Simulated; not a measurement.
Born–Oppenheimer molecular dynamics of a periodic cell of 27 atoms, Fe2P2H11N2O10 (host FePH6NO5, host structure P1, one H atom removed), cell charge -1. It goes on from the last frame of an earlier run, with new velocities.

All numbers below come from DFT PBE, scalar-relativistic, plane waves, PAW. Settings: accuracy low, cutoff 420 eV, k mesh 2x2x1, fermi-dirac smearing 0.05 eV, spin collinear.

* ensemble: NVE (velocity Verlet)
* time step: 0.75 fs
* steps asked: 60
* starting velocities drawn for: 1950 K
* seed: 30746

First frame:

```xyz
27
Lattice="4.8591 0.0000 0.0000 0.1097 5.7041 0.0000 0.0274 0.0079 9.0360" Properties=species:S:1:pos:R:3
Fe -0.038 0.249 0.386
Fe 2.659 2.674 8.556
H 2.936 3.909 4.490
H 1.463 0.199 5.022
H 4.627 0.048 5.242
H 2.224 2.627 5.171
H 3.632 2.448 4.417
H 0.381 1.061 3.905
H 0.712 5.212 3.692
H 0.278 2.016 7.318
H 0.367 3.500 7.209
H 2.784 0.478 1.601
H 3.340 4.624 1.448
P 0.387 2.989 1.780
P 3.045 5.514 7.175
N 3.170 3.062 5.087
N 0.625 5.890 4.516
O 3.672 2.902 1.460
O 1.562 -0.166 7.734
O 0.739 2.567 3.161
O 2.909 0.178 5.764
O 0.973 2.713 7.235
O 3.388 -0.140 2.045
O 1.105 1.942 0.677
O 0.882 4.365 1.481
O 3.636 1.037 8.005
O 3.618 4.184 7.641
```

Question: What does the run give?

Answer: The run went to its last step.

| Item | Value |
| --- | --- |
| steps done | 60 |
| time covered | 45 fs |
| mean temperature over the second half | 1460 K |
| spread of the potential energy over the second half | 9.0 meV per atom |
| mean potential energy of the second half above the start | 62.3 meV per atom |

The conserved energy stayed within 2.6 meV per atom of its start (net change 1 meV per atom), so there is no drift, though single steps change it by up to 43 meV in the whole system, a sign of fast motions only just resolved. A run of 0.045 ps of so small a system gives no equilibrium averages. No Hubbard correction was used and the magnetic state wasn't searched. Limits of this set-up: coarse k mesh, low accuracy level, charged cell in a uniform background, uncorrected.

Question: What happens to the structure?

Answer: Mean squared displacements from the first frame to the last, about the centre of mass: Fe 0.21 Å², H 1.41 Å², P 0.06 Å², N 0.28 Å², O 0.22 Å². The details hang on the random start.

Question: How do temperature and energy run in time?

Answer: 
| time (fs) | T (K) | potential energy less start (eV) | conserved less start (meV/atom) |
| --- | --- | --- | --- |
| 0.0 | 1950 | 0.000 | 0.00 |
| 2.2 | 1592 | 1.273 | 2.58 |
| 4.5 | 1748 | 0.712 | 1.23 |
| 6.8 | 1585 | 1.258 | 1.22 |
| 9.0 | 1592 | 1.223 | 0.75 |
| 11.2 | 1479 | 1.642 | 2.12 |
| 13.5 | 1430 | 1.777 | 1.03 |
| 15.8 | 1464 | 1.655 | 0.84 |
| 18.0 | 1511 | 1.521 | 1.70 |
| 20.2 | 1479 | 1.632 | 1.77 |
| 22.5 | 1517 | 1.486 | 1.15 |
| 24.8 | 1463 | 1.683 | 1.69 |
| 27.0 | 1454 | 1.717 | 1.80 |
| 29.2 | 1596 | 1.199 | 0.33 |
| 31.5 | 1403 | 1.882 | 1.69 |
| 33.8 | 1349 | 2.058 | 1.47 |
| 36.0 | 1367 | 1.988 | 1.08 |
| 38.2 | 1535 | 1.413 | 0.70 |
| 40.5 | 1483 | 1.621 | 1.86 |
| 42.8 | 1469 | 1.652 | 1.30 |
| 45.0 | 1480 | 1.608 | 1.02 |

The run took 18 min on 1 thread of Arm Neoverse V1 (shared host), peak memory 0.71 GiB.
